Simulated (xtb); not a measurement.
# C3H4FN (SMILES N#CCCF) at GFN2-xTB

Aim: the electronic atomisation energy of C3H4FN at GFN2-xTB, from 5 runs. 

Program for the calculation: xtb 6.7.1.

11 further runs of the same task are left out: 11 set aside as unsound or not needed.

**1. The system as given**

The species is C3H4FN (9 atoms), meant as a singlet with charge 0. As SMILES, `N#CCCF`. The shape is that of a GFN2-xTB optimisation. This is one conformer, not always the lowest.

Bond lengths: N1–C2 1.142 Å, C2–C3 1.440 Å, C3–C4 1.530 Å, C4–F5 1.370 Å, C3–H6 1.094 Å, C3–H7 1.094 Å, C4–H8 1.095 Å, C4–H9 1.095 Å. Some angles: N1–C2–C3 179.7°, C2–C3–C4 110.7°, C3–C4–F5 109.4°, C2–C3–H6 109.1°, C2–C3–H7 109.1°, C4–C3–H6 109.7°, C4–C3–H7 109.7°, C3–C4–H8 111.5°, C3–C4–H9 111.5°, F5–C4–H8 107.1°.

**2. Energy and gradient at GFN2-xTB**

Input file struc.tmol:

```
$coord
     -2.169670152728      3.709475690857      2.444644201122  n
     -0.899830888763      2.086144258019      1.803422332514  c
      0.697233350942      0.040874776076      0.982449714932  c
     -0.161855042574     -0.959451747995     -1.590280122918  c
      1.392369105886     -2.896156464079     -2.319960071419  f
      2.646674821106      0.716905399899      0.852890091827  h
      0.621152977164     -1.478824076087      2.382528903406  h
     -2.084405709985     -1.720312177553     -1.504429865076  h
     -0.041668461048      0.501325443602     -3.051284081649  h
$end
```

Started as:

```
$ xtb --grad -- struc.tmol > out.txt 2> xtb.err
```

Standard output:

```text
* xtb version 6.7.1
[...]
          :  # basis functions                  24          :
[...]
          :  # electrons                        28          :
[...]
          :  Hamiltonian                  GFN2-xTB          :
[...]
          :  net charge                          0          :
          :  unpaired electrons                  0          :
[...]
   *** convergence criteria satisfied after 10 iterations ***
[...]
         ::                     SUMMARY                     ::
         :::::::::::::::::::::::::::::::::::::::::::::::::::::
         :: total energy             -16.071808461380 Eh    ::
         :: gradient norm              0.000640563146 Eh/a0 ::
         :: HOMO-LUMO gap              5.928216523185 eV    ::
         ::.................................................::
         :: SCC energy               -16.286515818138 Eh    ::
         :: -> isotropic ES            0.021843273598 Eh    ::
         :: -> anisotropic ES          0.000877696119 Eh    ::
         :: -> anisotropic XC          0.014408898913 Eh    ::
         :: -> dispersion             -0.003796161947 Eh    ::
         :: repulsion energy           0.214707356757 Eh    ::
         :: add. restraining           0.000000000000 Eh    ::
         :: total charge               0.000000000000 e     ::
         :::::::::::::::::::::::::::::::::::::::::::::::::::::
[...]
        14        2.0000           -0.4437570             -12.0752 (HOMO)
        15                         -0.2258991              -6.1470 (LUMO)
[...]
     #   Z          covCN         q      C6AA      α(0)
     1   7          0.911    -0.218    25.765     7.341
     2   6          1.899     0.111    28.359     8.601
     3   6          3.804    -0.062    21.685     6.630
     4   6          3.614     0.118    19.113     6.309
     5   9          0.784    -0.247    11.735     4.047
     6   1          0.924     0.089     1.886     2.148
     7   1          0.924     0.089     1.887     2.148
     8   1          0.924     0.060     2.199     2.319
     9   1          0.924     0.060     2.199     2.319
[...]
molecular dipole:
                 x           y           z       tot (Debye)
 q only:        0.131      -0.118       0.008
   full:        0.346      -0.407      -0.121       1.393
molecular quadrupole (traceless):
[...]
          | TOTAL ENERGY              -16.071808461380 Eh   |
          | GRADIENT NORM               0.000640563146 Eh/α |
          | HOMO-LUMO GAP               5.928216523185 eV   |
           -------------------------------------------------
[...]
```

Standard error:

```text
normal termination of xtb
```

Run time: 0.021 s. Hardware: 1 thread of Arm Neoverse V1, shared host.

**3. The C atom: the energy at GFN2-xTB**

Input file input.xyz:

```xyz
1
C
C      0.000000     0.000000     0.000000
```

Started as:

```
$ xtb input.xyz --json --scc --uhf 2 --gfn 2 > input.out
```

Standard output:

```text
* xtb version 6.7.1
[...]
          :  # basis functions                   4          :
[...]
          :  # electrons                         4          :
[...]
          :  Hamiltonian                  GFN2-xTB          :
[...]
          :  net charge                          0          :
          :  unpaired electrons                  2          :
[...]
   *** convergence criteria satisfied after 45 iterations ***
[...]
         ::                     SUMMARY                     ::
         :::::::::::::::::::::::::::::::::::::::::::::::::::::
         :: total energy              -1.793296371365 Eh    ::
         :: gradient norm              0.000000000000 Eh/a0 ::
         :: HOMO-LUMO gap              0.000000000000 eV    ::
         ::.................................................::
         :: SCC energy                -1.793296371365 Eh    ::
         :: -> isotropic ES           -0.025000000000 Eh    ::
         :: -> anisotropic ES          0.000000000000 Eh    ::
         :: -> anisotropic XC          0.000000000000 Eh    ::
         :: -> dispersion              0.000000000000 Eh    ::
         :: repulsion energy           0.000000000000 Eh    ::
         :: add. restraining           0.000000000000 Eh    ::
         :: total charge               0.000000000000 e     ::
         :::::::::::::::::::::::::::::::::::::::::::::::::::::
[...]
         3        0.6667           -0.4732266             -12.8772 (HOMO)
         4        0.6667           -0.4732266             -12.8772 (LUMO)
[...]
     #   Z          covCN         q      C6AA      α(0)
     1   6          0.000     0.000    49.264    12.336
 Mol. C6AA /au·bohr⁶  :         49.263764
 Mol. C8AA /au·bohr⁸  :       1424.793668
 Mol. α(0) /au        :         12.336204
[...]
molecular dipole:
                 x           y           z       tot (Debye)
 q only:        0.000       0.000       0.000
   full:        0.000       0.000       0.000       0.000
molecular quadrupole (traceless):
[...]
          | TOTAL ENERGY               -1.793296371365 Eh   |
          | GRADIENT NORM               0.000000000000 Eh/α |
          | HOMO-LUMO GAP               0.000000000000 eV   |
           -------------------------------------------------
[...]
```

Standard error:

```text
normal termination of xtb
```

Run time: 0.017 s. Hardware: 1 thread of Arm Neoverse V1, shared host.

**4. The F atom: a single-point energy at GFN2-xTB**

Input file geom.xyz:

```xyz
1

F      0.00000000     0.00000000     0.00000000
```

Run the same way, it converges to -4.61934 Eh (log not shown).

**5. The H atom: a single-point energy at GFN2-xTB**

Input file input.inp:

```
$chrg 0
$spin 1
$end
```

Input file mol.xyz:

```xyz
1
H
H      0.00000     0.00000     0.00000
```

Run the same way, it converges to -0.39348 Eh (log not shown).

**6. The N atom: a single-point energy at GFN2-xTB**

Input file .CHRG:

```
0
```

Input file .UHF:

```
3
```

Input file in.coord:

```
$coord angs
     0.0000000     0.0000000     0.0000000  N
$end
```

Run the same way, it converges to -2.60582 Eh (log not shown).

**7. What came out**

Level: GFN2-xTB.

| quantity | value |
| --- | --- |
| molecule: total energy | -16.07181 Eh |
| molecule: dipole moment | 1.39 D |
| molecule: HOMO energy | -12.08 eV |
| molecule: LUMO energy | -6.15 eV |
| molecule: HOMO–LUMO gap | 5.93 eV |
| molecule: dispersion energy | -9.97 kJ/mol |
| molecule: largest force on an atom | 0.021 eV/Å |
| molecule: mean polarisability (D4 model) | 41.9 bohr³ |
| C atom: total energy | -1.79330 Eh |
| C atom: dipole moment | 0.00 D |
| C atom: HOMO energy (partly filled) | -12.88 eV |
| C atom: LUMO energy | -12.88 eV |
| C atom: mean polarisability (D4 model) | 12.3 bohr³ |
| F atom: total energy | -4.61934 Eh |
| F atom: dipole moment | 0.00 D |
| F atom: HOMO energy (partly filled) | -15.75 eV |
| F atom: mean polarisability (D4 model) | 3.6 bohr³ |
| H atom: total energy | -0.39348 Eh |
| H atom: dipole moment | 0.00 D |
| H atom: HOMO energy (partly filled) | -10.71 eV |
| H atom: mean polarisability (D4 model) | 5.0 bohr³ |
| N atom: total energy | -2.60582 Eh |
| N atom: dipole moment | 0.00 D |
| N atom: HOMO energy (partly filled) | -12.67 eV |
| N atom: mean polarisability (D4 model) | 7.5 bohr³ |
| electronic atomisation energy | 51.506 eV |

In words: The method runs without spin polarisation, so open shells lack the exchange term that lowers high spin: such energies come out too high. Taking the molecule apart into free atoms costs 51.51 eV (4970 kJ/mol), before zero-point energy and without spin-orbit coupling. Tight-binding and semi-empirical models aren't fitted to free atoms, so this value can be far from the true one. Mulliken charges (molecule) run from -0.25 on F5 to +0.12 on C4.
